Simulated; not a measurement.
# Ir5Rh: a trial structure relaxed, part 2 of 3

The task: take a trial cell of Ir5Rh to zero force and stress.

DFT PBE, scalar-relativistic, plane waves, PAW.

## 3. Rough relaxation on the coarse mesh

The input, input.yaml:

```yaml
crystal:
  lattice:
    - [2.71218765, 0.0, 0.0]
    - [0.0, 2.71218765, 0.0]
    - [0.0, 0.0, 11.5068377]
  atoms:
    - { symbol: Ir, position: [0.5, 0.5, 0.16666667] }
    - { symbol: Ir, position: [0.0, 0.0, 0.33333333] }
    - { symbol: Ir, position: [0.5, 0.5, 0.5] }
    - { symbol: Ir, position: [0.0, 0.0, 0.66666667] }
    - { symbol: Ir, position: [0.5, 0.5, 0.83333333] }
    - { symbol: Rh, position: [0.0, 0.0, 0.0] }
basis:
  ecutwfc: 420
kpoints:
  mp_grid: { grid: [6, 6, 2] }
hamiltonian:
  xc: pbe
scf:
  occupations: { method: gaussian, width: 0.1 }
  lower_state_search: "off"
output:
  forces: true
  stress: true
  eigenvalues: true
relax:
  adjacent_minimum: "off"
  f_tol: 0.04
  max_steps: 70
  cell: { stress_tol: 0.4 }
```

Started as:

```bash
> dft run input.yaml --threads 1 --pin off --max-ram 2560MiB --backend cpu --events-out ev --progress --plain --runs-dir out
```

Log:

```text
Warning: RAYON_NUM_THREADS=1 ignored (pool sized by the plan → 1); use --threads N
Engine: dft, x86_64-unknown-linux-gnu
Pseudopotentials: kind: paw
Pseudopotential: Ir, paw, valence charge 17, recommended cutoff 420 eV (normal), Ir.paw
Pseudopotential: Rh, paw, valence charge 17, recommended cutoff 420 eV (normal), Rh.paw
Functional definition: PBE
  parameter kappa = 0.804
  parameter beta = 0.06672455060314922
  exchange = pbe_x(kappa = kappa, mu = beta*pi^2/3)
  correlation = pbe_c(beta = beta)
Crystal: 6 atoms, lattice volume = 84.644 Å³
Basis set: ecut = 420 eV, 1683 PW (Γ), exchange–correlation on 40×40×160 points (8 copies of the dense FFT grid, shifted against one another)
Bands: 62, of which v1, the nominal top of the filled ones, is band 51 counted from 1 (50 counted from 0)
Symmetry: 16 space group operations
Space group: P4/mmm (ITA 123), of the structure as read, at distance tolerance 4.4e-5 Å
k-points: 20 of 72
Non-local potential: Ir, projectors of the file, l = 0: 3, l = 1: 2, l = 2: 2, l = 3: 1
Non-local potential: Rh, projectors of the file, l = 0: 3, l = 1: 2, l = 2: 2, l = 3: 1
PAW form: soft (Blöchl's): semilocal exchange-correlation on the pseudo side does not see the compensation charge
PAW one-centre angular grid: Ir, 590 points (default); XC on 64 Gauss nodes
PAW one-centre angular grid: Rh, 590 points (default); XC on 64 Gauss nodes
Initial density: superposition of atomic densities (neutral atoms: chi_scale 0, normalization atom), corrected by the library's trained network
Initial wavefunctions: pseudopotential atomic-orbital guess
Functional: x = pbe(κ = 0.804, μ = 0.2195149727645171), c = pbe(β = 0.06672455060314922)
SCF iter   1: F=—  HF=-66079.446536 eV  |F-HF|=—  |Δ(HF+E_count)|=         —  Δρ=9.48e-3  dr2=3.27e-2  ethr=1.77e-3  ⟨swp⟩=5.5  Hψ=3928  notcnv=0  defer=7
preconditioner: auto → Kerker (q_TF=auto, 2.814 Å⁻¹)  [metal: Δε(μ)=0.047 eV  Ē_g=7.345 eV  σ=0.100 eV  W_gap=0.26  n_scr=30 (ndim 8)  ℏωp=29.7 eV  f_vac=0.000  D(μ)=1.94/eV (n_scr^D=6)]
SCF iter   2: F=—  HF=-66079.449094 eV  |F-HF|=—  |Δ(HF+E_count)|=   2.56e-3  Δρ=5.15e-3  dr2=1.14e-2  ethr=3.20e-5  ⟨swp⟩=1.9  Hψ=1709  notcnv=0  defer=9
SCF iter   3: F=—  HF=-66079.448780 eV  |F-HF|=—  |Δ(HF+E_count)|=   3.14e-4  Δρ=5.03e-4  dr2=4.60e-4  ethr=1.11e-5  ⟨swp⟩=2.3  Hψ=1587  notcnv=0  defer=9
SCF iter   4: F=—  HF=-66079.448757 eV  |F-HF|=—  |Δ(HF+E_count)|=   2.30e-5  Δρ=1.13e-4  dr2=2.77e-5  ethr=4.51e-7  ⟨swp⟩=1.3  Hψ=1265  notcnv=0  defer=9
SCF iter   5: F=—  HF=-66079.448774 eV  |F-HF|=—  |Δ(HF+E_count)|=   1.74e-5  Δρ=4.11e-5  dr2=7.89e-6  ethr=2.72e-8  ⟨swp⟩=2.0  Hψ=1526  notcnv=0  defer=9
SCF iter   6: F=—  HF=-66079.448774 eV  |F-HF|=—  |Δ(HF+E_count)|=   4.80e-7  Δρ=1.33e-5  dr2=2.52e-7  ethr=7.74e-9  ⟨swp⟩=1.8  Hψ=1248  notcnv=0  defer=9
SCF iter   7: F=-66079.448774 eV  HF=-66079.448774 eV  |F-HF|=3.13e-8  |Δ(HF+E_count)|=   1.38e-9  Δρ=2.72e-6  dr2=3.44e-8  ethr=9.80e-11  ⟨swp⟩=8.3  Hψ=4383  notcnv=0
SCF 1 converged in 7 iterations: F = -66079.448774 eV  dr2 = 3.44e-8
relax step   1: F+E_penalty+E_count = -66079.44877389 eV  Δ(F+E_penalty+E_count) = +0.000e0 eV  max|allowed force component| = 3.328e-1 eV/Å  Δτ_max = 0.0000 Å  P = +7.412 GPa  Ω = 84.644 Å³  (7 SCF iters, dr2 threshold 1.00e-7 eV, accepted)
Crystal: 6 atoms, lattice volume = 89.665 Å³
Basis set: ecut = 420 eV, 1795 PW (Γ), exchange–correlation on 40×40×160 points (8 copies of the dense FFT grid, shifted against one another)
Initial density: handed on by an earlier stage of this run
Initial wavefunctions: those handed on with the density
iter 1 solved again at ethr=4.21e-4 eV; its pass at ethr=3.10e-3 eV (dr2=4.29e-1 eV) is discarded
SCF iter   1: F=—  HF=-66079.363060 eV  |F-HF|=—  |Δ(HF+E_count)|=         —  Δρ=1.11e-2  dr2=4.31e-1  ethr=4.21e-4  ⟨swp⟩=1.0  Hψ=5099  notcnv=0
preconditioner: auto → Kerker (q_TF=auto, 2.788 Å⁻¹)  [metal: Δε(μ)=0.032 eV  Ē_g=6.806 eV  σ=0.100 eV  W_gap=0.18  n_scr=38 (ndim 8)  ℏωp=28.8 eV  f_vac=0.000  D(μ)=2.57/eV (n_scr^D=12)]
SCF iter   2: F=—  HF=-66079.350793 eV  |F-HF|=—  |Δ(HF+E_count)|=   1.23e-2  Δρ=5.20e-3  dr2=1.25e-1  ethr=4.21e-4  ⟨swp⟩=1.0  Hψ=1240  notcnv=0
SCF iter   3: F=—  HF=-66079.346679 eV  |F-HF|=—  |Δ(HF+E_count)|=   4.11e-3  Δρ=8.09e-4  dr2=6.27e-3  ethr=1.22e-4  ⟨swp⟩=1.0  Hψ=1240  notcnv=0
SCF iter   4: F=—  HF=-66079.346429 eV  |F-HF|=—  |Δ(HF+E_count)|=   2.49e-4  Δρ=2.04e-4  dr2=5.57e-4  ethr=6.15e-6  ⟨swp⟩=1.1  Hψ=1241  notcnv=0
SCF iter   5: F=—  HF=-66079.346404 eV  |F-HF|=—  |Δ(HF+E_count)|=   2.50e-5  Δρ=6.47e-5  dr2=2.36e-5  ethr=5.46e-7  ⟨swp⟩=1.1  Hψ=1242  notcnv=0
SCF iter   6: F=—  HF=-66079.346404 eV  |F-HF|=—  |Δ(HF+E_count)|=   5.47e-7  Δρ=2.38e-5  dr2=8.63e-7  ethr=2.32e-8  ⟨swp⟩=1.6  Hψ=1261  notcnv=0
SCF iter   7: F=-66079.346404 eV  HF=-66079.346404 eV  |F-HF|=2.18e-8  |Δ(HF+E_count)|=   1.57e-8  Δρ=4.37e-6  dr2=3.25e-8  ethr=5.88e-10  ⟨swp⟩=4.5  Hψ=3335  notcnv=0
SCF 2 converged in 7 iterations: F = -66079.346404 eV  dr2 = 3.25e-8
relax step   2: F+E_penalty+E_count = -66079.34640362 eV  Δ(F+E_penalty+E_count) = +1.024e-1 eV  max|allowed force component| = 3.231e-1 eV/Å  Δτ_max = 0.0344 Å  P = -10.912 GPa  Ω = 89.665 Å³  energy of the carried Pulay correction = -2.805e-3 eV  (7 SCF iters, dr2 threshold 6.00e-7 eV, rejected (line search))
Crystal: 6 atoms, lattice volume = 86.672 Å³
Basis set: ecut = 420 eV, 1723 PW (Γ), exchange–correlation on 40×40×160 points (8 copies of the dense FFT grid, shifted against one another)
iter 1 solved again at ethr=1.36e-4 eV; its pass at ethr=3.10e-3 eV (dr2=1.39e-1 eV) is discarded
SCF iter   1: F=—  HF=-66079.510221 eV  |F-HF|=—  |Δ(HF+E_count)|=         —  Δρ=6.25e-3  dr2=1.39e-1  ethr=1.36e-4  ⟨swp⟩=1.1  Hψ=5692  notcnv=0
preconditioner: auto → Kerker (q_TF=auto, 2.803 Å⁻¹)  [metal: Δε(μ)=0.089 eV  Ē_g=7.127 eV  σ=0.100 eV  W_gap=0.45  n_scr=30 (ndim 8)  ℏωp=29.3 eV  f_vac=0.000  D(μ)=2.11/eV (n_scr^D=6)]
SCF iter   2: F=—  HF=-66079.506589 eV  |F-HF|=—  |Δ(HF+E_count)|=   3.63e-3  Δρ=2.98e-3  dr2=4.26e-2  ethr=1.36e-4  ⟨swp⟩=1.0  Hψ=1240  notcnv=0
SCF iter   3: F=—  HF=-66079.505268 eV  |F-HF|=—  |Δ(HF+E_count)|=   1.32e-3  Δρ=4.48e-4  dr2=2.31e-3  ethr=4.18e-5  ⟨swp⟩=1.0  Hψ=1240  notcnv=0
SCF iter   4: F=—  HF=-66079.505180 eV  |F-HF|=—  |Δ(HF+E_count)|=   8.78e-5  Δρ=1.20e-4  dr2=1.65e-4  ethr=2.26e-6  ⟨swp⟩=1.0  Hψ=1240  notcnv=0
SCF iter   5: F=—  HF=-66079.505175 eV  |F-HF|=—  |Δ(HF+E_count)|=   4.71e-6  Δρ=3.91e-5  dr2=9.27e-6  ethr=1.62e-7  ⟨swp⟩=1.1  Hψ=1241  notcnv=0
SCF iter   6: F=—  HF=-66079.505197 eV  |F-HF|=—  |Δ(HF+E_count)|=   2.20e-5  Δρ=1.29e-5  dr2=2.21e-7  ethr=9.09e-9  ⟨swp⟩=1.4  Hψ=1257  notcnv=0
SCF iter   7: F=—  HF=-66079.505189 eV  |F-HF|=—  |Δ(HF+E_count)|=   8.13e-6  Δρ=2.94e-6  dr2=1.10e-8  ethr=2.16e-10  ⟨swp⟩=1.8  Hψ=1291  notcnv=0
SCF iter   8: F=-66079.505189 eV  HF=-66079.505189 eV  |F-HF|=1.03e-9  |Δ(HF+E_count)|=  1.60e-10  Δρ=8.40e-7  dr2=1.32e-9  ethr=3.76e-12  ⟨swp⟩=4.2  Hψ=3760  notcnv=0
SCF 3 converged in 8 iterations: F = -66079.505189 eV  dr2 = 1.32e-9
relax step   3: F+E_penalty+E_count = -66079.50518927 eV  Δ(F+E_penalty+E_count) = -5.642e-2 eV  max|allowed force component| = 1.145e-2 eV/Å  Δτ_max = 0.0137 Å  P = -0.831 GPa  Ω = 86.672 Å³  energy of the carried Pulay correction = -1.152e-3 eV  (8 SCF iters, accepted)
Crystal: 6 atoms, lattice volume = 86.471 Å³
iter 1 solved again at ethr=5.72e-7 eV; its pass at ethr=3.10e-3 eV (dr2=5.83e-4 eV) is discarded
SCF iter   1: F=—  HF=-66079.505971 eV  |F-HF|=—  |Δ(HF+E_count)|=         —  Δρ=3.91e-4  dr2=5.83e-4  ethr=5.72e-7  ⟨swp⟩=2.6  Hψ=4608  notcnv=0
preconditioner: auto → Kerker (q_TF=auto, 2.804 Å⁻¹)  [metal: Δε(μ)=0.092 eV  Ē_g=7.147 eV  σ=0.100 eV  W_gap=0.45  n_scr=30 (ndim 8)  ℏωp=29.3 eV  f_vac=0.000  D(μ)=2.10/eV (n_scr^D=6)]
SCF iter   2: F=—  HF=-66079.505979 eV  |F-HF|=—  |Δ(HF+E_count)|=   7.79e-6  Δρ=1.78e-4  dr2=1.66e-4  ethr=5.71e-7  ⟨swp⟩=1.0  Hψ=1240  notcnv=0
SCF iter   3: F=—  HF=-66079.505974 eV  |F-HF|=—  |Δ(HF+E_count)|=   4.96e-6  Δρ=3.03e-5  dr2=9.59e-6  ethr=1.63e-7  ⟨swp⟩=1.0  Hψ=1240  notcnv=0
iter 4 did not close the SCF: its close was put off for the readings that it lacked (scf_convergence_deferred on its scf_iter line)
SCF iter   4: F=-66079.505973 eV  HF=-66079.505973 eV  |F-HF|=3.54e-7  |Δ(HF+E_count)|=   3.57e-7  Δρ=8.05e-6  dr2=3.81e-7  ethr=9.40e-9  ⟨swp⟩=1.0  Hψ=1240  notcnv=0
iter 5 did not close the SCF: its close was put off for the readings that it lacked (scf_convergence_deferred on its scf_iter line)
SCF iter   5: F=-66079.505973 eV  HF=-66079.505973 eV  |F-HF|=8.77e-8  |Δ(HF+E_count)|=   3.29e-8  Δρ=3.72e-6  dr2=9.08e-8  ethr=3.73e-10  ⟨swp⟩=1.6  Hψ=1339  notcnv=0
SCF iter   6: F=-66079.505973 eV  HF=-66079.505973 eV  |F-HF|=1.38e-9  |Δ(HF+E_count)|=   3.77e-9  Δρ=1.28e-6  dr2=1.85e-9  ethr=8.91e-11  ⟨swp⟩=2.0  Hψ=3456  notcnv=0
SCF 4 converged in 6 iterations: F = -66079.505973 eV  dr2 = 1.85e-9
relax step   4: F+E_penalty+E_count = -66079.50597332 eV  Δ(F+E_penalty+E_count) = -7.841e-4 eV  max|allowed force component| = 1.258e-2 eV/Å  Δτ_max = 0.0009 Å  P = -0.073 GPa  Ω = 86.471 Å³  energy of the carried Pulay correction = -1.039e-3 eV  (6 SCF iters, dr2 threshold 6.00e-7 eV, accepted)
Initial wavefunctions: pseudopotential atomic-orbital guess (no wavefunctions were taken with the density)
iter 1 solved again at ethr=4.63e-8 eV; its pass at ethr=3.10e-3 eV (dr2=4.72e-5 eV) is discarded
SCF iter   1: F=—  HF=-66079.506860 eV  |F-HF|=—  |Δ(HF+E_count)|=         —  Δρ=9.79e-5  dr2=7.87e-7  ethr=4.63e-8  ⟨swp⟩=3.3  Hψ=6904  notcnv=0
SCF iter   2: F=—  HF=-66079.506888 eV  |F-HF|=—  |Δ(HF+E_count)|=   2.81e-5  Δρ=5.05e-5  dr2=2.02e-7  ethr=7.72e-10  ⟨swp⟩=2.5  Hψ=1982  notcnv=0
iter 3 did not close the SCF: its close was put off for the readings that it lacked (scf_convergence_deferred on its scf_iter line)
SCF iter   3: F=-66079.506890 eV  HF=-66079.506890 eV  |F-HF|=1.19e-9  |Δ(HF+E_count)|=   1.92e-6  Δρ=2.14e-6  dr2=8.86e-10  ethr=1.98e-10  ⟨swp⟩=3.0  Hψ=2250  notcnv=0
iter 4 did not close the SCF: its close was put off for the readings that it lacked (scf_convergence_deferred on its scf_iter line)
SCF iter   4: F=-66079.506890 eV  HF=-66079.506890 eV  |F-HF|=1.46e-11  |Δ(HF+E_count)|=   1.41e-9  Δρ=3.10e-7  dr2=4.10e-11  ethr=1.00e-12  ⟨swp⟩=2.7  Hψ=2271  notcnv=0
iter 5 did not close the SCF: its close was put off for the readings that it lacked (scf_convergence_deferred on its scf_iter line)
SCF iter   5: F=-66079.506890 eV  HF=-66079.506890 eV  |F-HF|=4.37e-11  |Δ(HF+E_count)|=  2.91e-11  Δρ=6.23e-8  dr2=9.66e-12  ethr=1.00e-12  ⟨swp⟩=1.0  Hψ=1240  notcnv=0
iter 6 did not close the SCF: its close was put off for the readings that it lacked (scf_convergence_deferred on its scf_iter line)
SCF iter   6: F=-66079.506890 eV  HF=-66079.506890 eV  |F-HF|=2.91e-11  |Δ(HF+E_count)|=  2.91e-11  Δρ=1.48e-8  dr2=6.54e-13  ethr=1.00e-12  ⟨swp⟩=1.0  Hψ=1240  notcnv=0
SCF iter   7: F=-66079.506890 eV  HF=-66079.506890 eV  |F-HF|=1.46e-11  |Δ(HF+E_count)|=  1.46e-11  Δρ=5.21e-9  dr2=1.24e-13  ethr=1.00e-12  ⟨swp⟩=1.1  Hψ=2578  notcnv=0
SCF 5 converged in 7 iterations: F = -66079.506890 eV  dr2 = 1.24e-13
relax step   5: F+E_penalty+E_count = -66079.50688969 eV  Δ(F+E_penalty+E_count) = -9.164e-4 eV  max|allowed force component| = 1.257e-2 eV/Å  Δτ_max = 0.0000 Å  P = -0.090 GPa  Ω = 86.471 Å³  stress off target by 1.12e-1 GPa  SCF on the basis re-selected at this cell (its energy is not comparable with the rows above)  (7 SCF iters)
basis re-selected at this cell: Δ(F+E_penalty+E_count) = -9.164e-4 eV, ΔP = -0.018 GPa vs the last step (what re-selecting the basis moved, of the pressure what is left beyond the Pulay correction that the steps carried, after the strain that the cell walked since its last selection, with what the two solves' SCF thresholds leave and, on support functions, any second-order correction that the steps lacked; it is no measure of the basis error at this ecutwfc). This SCF's stress stands 1.12e-1 GPa from its target on what of the cell is left free (relax.cell.stress_tol is 4.00e-1 GPa) and its largest allowed force component is 1.26e-2 eV/Å (relax.f_tol is 4.00e-2 eV/Å): within both
SCF converged after 7 iterations
Free energy (F): -66079.506890 eV
Harris-Foulkes:  -66079.506890 eV  (|F-HF|=1.46e-11)
Internal energy: -66079.496392 eV  (E = F + TS)
E sigma→0 (E₀):  -66079.501641 eV
Entropy (-TS):   -0.010498 eV (-1.750 meV/atom)
Fermi energy:    24.372316 eV
--- Per-component energies (eV) ---
  E_band       = -562.144270
  E_kinetic    = 3684.048670
  E_local      = -7043.401433  (includes V_loc(G=0)·N_el)
  E_nonlocal   = 716.679476
  E_hartree    = 2643.957660
  E_xc         = -1560.916797
  E_vxc        = -1777.976490  (∫ρ·V_xc dr)
  E_paw        = -49703.198605  (= ΣΔE_a)
  E_vpaw       = -1429.410949  (= ΣTr[D̂ρ^β])
  E_aug_tail   = 0.001143  (compensation charges beyond the density's cutoff)
  E_ewald      = -14816.666506
  E_smearing   = -0.010498  (= −TS)
  E_closure    = -0.000000  (closes the sum)
  Σ components = -66079.506890   (vs F -66079.506890, Δ=0.00e0)
--- Forces (eV/Å), atoms counted from 1 ---
  atom   1  Ir     0.00000000     0.00000000     0.01256767
  atom   2  Ir     0.00000000     0.00000000    -0.01033876
  atom   3  Ir     0.00000000     0.00000000     0.00000000
  atom   4  Ir     0.00000000     0.00000000     0.01033876
  atom   5  Ir     0.00000000     0.00000000    -0.01256767
  atom   6  Rh    -0.00000000    -0.00000000     0.00000000
  max |Σ_I F_I| component: 4.21e-28 eV/Å
--- Stress (GPa, compression-positive) ---
       -0.112113       0.000000       0.000000
        0.000000      -0.112113       0.000000
        0.000000       0.000000      -0.046827
  P = ⅓ Tr σ = -0.0904 GPa (-0.904 kbar)
--- Band table (eV; the first three rows and the last of 20) ---
  k-point 0: bands = ["-68.3194", "-68.3135", "-68.1851", "-68.1433", "-68.1430", "-54.4216", "-25.4629", "-25.3394", "-25.0792", "-25.0549", "-25.0549", "-25.0118", "-25.0118", "-24.9290", "-24.8459", "-24.8459", "-24.8416", "-24.7927", "-24.7927", "-24.7724", "-24.7724", "-22.3382", "-22.1107", "-22.1107", "13.9196", "15.2311", "16.0133", "16.9643", "17.3246", "17.5514", "18.1150", "18.2149", "18.5704", "19.9080", "20.0959", "20.8201", "20.8201", "21.0930", "21.6162", "21.6162", "21.8042", "21.8042", "22.3180", "22.3717", "22.7480", "22.9141", "23.2958", "23.4884", "23.7191", "23.7428", "23.8940", "23.8940", "24.1350", "24.1350", "24.6460", "24.8653", "25.3284", "25.8702", "25.8702", "26.6472", "35.3185", "36.0296"]
  k-point 1: bands = ["-68.3194", "-68.3135", "-68.1851", "-68.1434", "-68.1430", "-54.4216", "-25.4618", "-25.3425", "-25.0714", "-25.0547", "-25.0547", "-25.0121", "-25.0121", "-24.9397", "-24.8448", "-24.8448", "-24.8367", "-24.7950", "-24.7950", "-24.7710", "-24.7710", "-22.3382", "-22.1107", "-22.1107", "14.0666", "14.7354", "16.7584", "16.9882", "17.0464", "17.6120", "17.9111", "18.1097", "19.0071", "19.2760", "20.5995", "20.9274", "20.9511", "20.9511", "21.1541", "21.1541", "21.7938", "21.8348", "22.6688", "22.6688", "22.7882", "22.7882", "23.1400", "23.1704", "23.4061", "23.4153", "24.0891", "24.3449", "25.0622", "25.1100", "25.1756", "25.1756", "25.2321", "25.2550", "25.3839", "25.3839", "36.8165", "36.8165"]
  k-point 2: bands = ["-68.3125", "-68.3080", "-68.1816", "-68.1392", "-68.1391", "-54.4143", "-25.4269", "-25.3515", "-25.2039", "-25.1429", "-25.0328", "-24.9970", "-24.9939", "-24.9801", "-24.9177", "-24.8793", "-24.8431", "-24.8388", "-24.8216", "-24.7917", "-24.7774", "-22.3309", "-22.1890", "-22.1047", "14.6781", "15.8052", "16.5252", "17.4514", "17.7341", "18.1333", "18.5254", "18.7070", "19.1295", "20.0690", "20.2263", "20.4728", "21.1011", "21.2023", "21.2822", "21.3539", "21.4185", "21.5140", "21.5373", "21.5566", "22.8655", "22.8706", "22.9704", "22.9966", "23.0799", "23.1453", "23.5388", "23.8358", "23.8562", "24.4498", "25.2852", "25.3540", "25.5432", "25.8053", "26.0572", "30.0827", "32.6455", "35.7459"]
  k-point 19: bands = ["-68.2727", "-68.2726", "-68.1528", "-68.1084", "-68.1084", "-54.3635", "-25.4489", "-25.4489", "-25.3789", "-25.3789", "-25.1775", "-25.1775", "-25.1539", "-25.1505", "-25.1007", "-25.1007", "-25.0473", "-25.0473", "-25.0344", "-24.9672", "-24.9639", "-22.3904", "-22.3904", "-22.2930", "17.1309", "17.2071", "17.5190", "17.5872", "17.6980", "17.6980", "18.0657", "18.0657", "18.6235", "19.0131", "19.9382", "19.9382", "20.0668", "20.0668", "22.8680", "22.9393", "23.6572", "23.6572", "23.8740", "23.8740", "24.5739", "24.8463", "24.8643", "24.9120", "25.1316", "25.8718", "25.8745", "25.9772", "26.0319", "26.0345", "28.4795", "28.4795", "28.9232", "28.9232", "32.5380", "32.6295", "33.3282", "33.3282"]
--- Relaxed structure (4 steps of the walk, 3 accepted, 1 SCFs on fresh bases) ---
  F+E_penalty+E_count = -66079.50688969 eV   max|allowed force component| = 1.257e-2 eV/Å   (the final SCF, on the basis selected at the relaxed cell)
  cell:  # Å, volume = 86.4709 Å³
    - [2.7429323858049006, -4.758700720774674e-34, 0.0]
    - [-4.758700720774674e-34, 2.7429323858049006, 0.0]
    - [0.0, 0.0, 11.493166561897512]
  atoms:
    - { symbol: Ir, position: [0.5, 0.5, 0.16722672507563296] }
    - { symbol: Ir, position: [-1.8182495228785739e-34, -1.213553266604693e-35, 0.3321161728450522] }
    - { symbol: Ir, position: [0.5, 0.5, 0.4999999999999999] }
    - { symbol: Ir, position: [-1.1081474971624567e-34, -1.1580765458456213e-35, 0.6678838271549477] }
    - { symbol: Ir, position: [0.5, 0.5, 0.8327732749243668] }
    - { symbol: Rh, position: [2.226003420457751e-34, 6.171785184446723e-36, -1.5703737794174096e-21] }
```

It took 16 s on 1 thread of Intel Xeon 6975P-C (Granite Rapids), shared host; peak memory 0.45 GiB.

Step by step:

| step | energy from step 1 (eV/cell) | largest force component (eV/Å) | pressure (GPa) | volume (Å³) |
| --- | --- | --- | --- | --- |
| 1 | 0.0000 | 0.3328 | 7.41 | 84.64 |
| 2 | 0.1024 | 0.3231 | -10.91 | 89.67 |
| 3 | -0.0564 | 0.0114 | -0.83 | 86.67 |
| 4 | -0.0572 | 0.0126 | -0.07 | 86.47 |
| 5 | -0.0581 | 0.0126 | -0.09 | 86.47 |

Step 1 is the start. Step 5 repeats the geometry before it on a plane-wave basis chosen anew for that cell, so its energy need not be comparable with the rows above. Step 2 was tried and not accepted.

|  | before | after | change |
| --- | --- | --- | --- |
| a (Å) | 2.712 | 2.743 | +1.1 % |
| b (Å) | 2.712 | 2.743 | +1.1 % |
| c (Å) | 11.507 | 11.493 | -0.1 % |
| volume (Å³/atom) | 14.11 | 14.41 | +2.2 % |
| shortest distance (Å) | 2.712 | 2.712 | 0.0 % |
| space group (0.01 Å) | P4/mmm | P4/mmm | same |

The run keeps the 16 symmetry operations of the start, so it could not have lowered the symmetry.

## 4. Spin check on a coarse mesh

The input, input.yaml:

```yaml
crystal:
  lattice:
    - [2.7429323858, 0.0, 0.0]
    - [0.0, 2.7429323858, 0.0]
    - [0.0, 0.0, 11.4931665619]
  atoms:
    - { symbol: Ir, position: [0.5, 0.5, 0.1672267251], spin: 1.0 }
    - { symbol: Ir, position: [0.0, 0.0, 0.3321161728], spin: 1.0 }
    - { symbol: Ir, position: [0.5, 0.5, 0.5], spin: 1.0 }
    - { symbol: Ir, position: [0.0, 0.0, 0.6678838272], spin: 1.0 }
    - { symbol: Ir, position: [0.5, 0.5, 0.8327732749], spin: 1.0 }
    - { symbol: Rh, position: [0.0, 0.0, 0.0], spin: 1.0 }
basis:
  ecutwfc: 420
kpoints:
  mp_grid: { grid: [6, 6, 2] }
hamiltonian:
  xc: pbe
scf:
  occupations: { method: gaussian, width: 0.1 }
  lower_state_search: "off"
output:
  forces: true
  stress: true
  eigenvalues: true
  populations: true
magnetization:
  spin_polarized: true
```

Started as:

```bash
> dft run input.yaml --threads 1 --pin off --max-ram 2560MiB --backend cpu --events-out ev --progress --plain --runs-dir out
```

Log, cut to the lines that bear on the results:

```text
[...]
SCF converged after 17 iterations
Magnetization: -0.0000 μB (51.0000 up, 51.0000 down)
Absolute magnetization: 0.0000 μB (∫|ρ↑−ρ↓|, with the PAW one-centre terms)
Spin contamination: 0.0000 ħ² per cell (⟨S²⟩ above its minimum at these occupations)
[...]
        0.000000       0.000000      -0.046823
  P = ⅓ Tr σ = -0.0904 GPa (-0.904 kbar)
--- Band table (eV; the first three rows and the last of 40) ---
[...]
--- Löwdin populations: 6 sites ---
  site symbol       q [e]    m [muB]
     0     Ir     16.7672    -0.0000
     1     Ir     16.7808     0.0000
     2     Ir     16.8122    -0.0000
     3     Ir     16.7808     0.0000
     4     Ir     16.7672    -0.0000
     5     Rh     16.9825     0.0000
  spilling = 0.010875 (of n_electrons = 102.000000)
```

It took 11 s on 1 thread of Intel Xeon 6975P-C (Granite Rapids), shared host; peak memory 0.5 GiB.

Site by site:

| atom | Löwdin electrons |
| --- | --- |
| Ir1 | 16.77 |
| Ir2 | 16.78 |
| Ir3 | 16.81 |
| Ir4 | 16.78 |
| Ir5 | 16.77 |
| Rh6 | 16.98 |

The Löwdin counts miss 1.11 of the 102 electrons, which the atomic orbitals do not span, so they are no charges.

The same cell is solved with trial moments on Ir and Rh. The largest site moment that stays is 0.00 μB and the cell's total 0.00 μB. The workflow keeps spin only above 0.25 μB on a site, so the next run goes without spin.

(Part 2 of 3 ends here.)
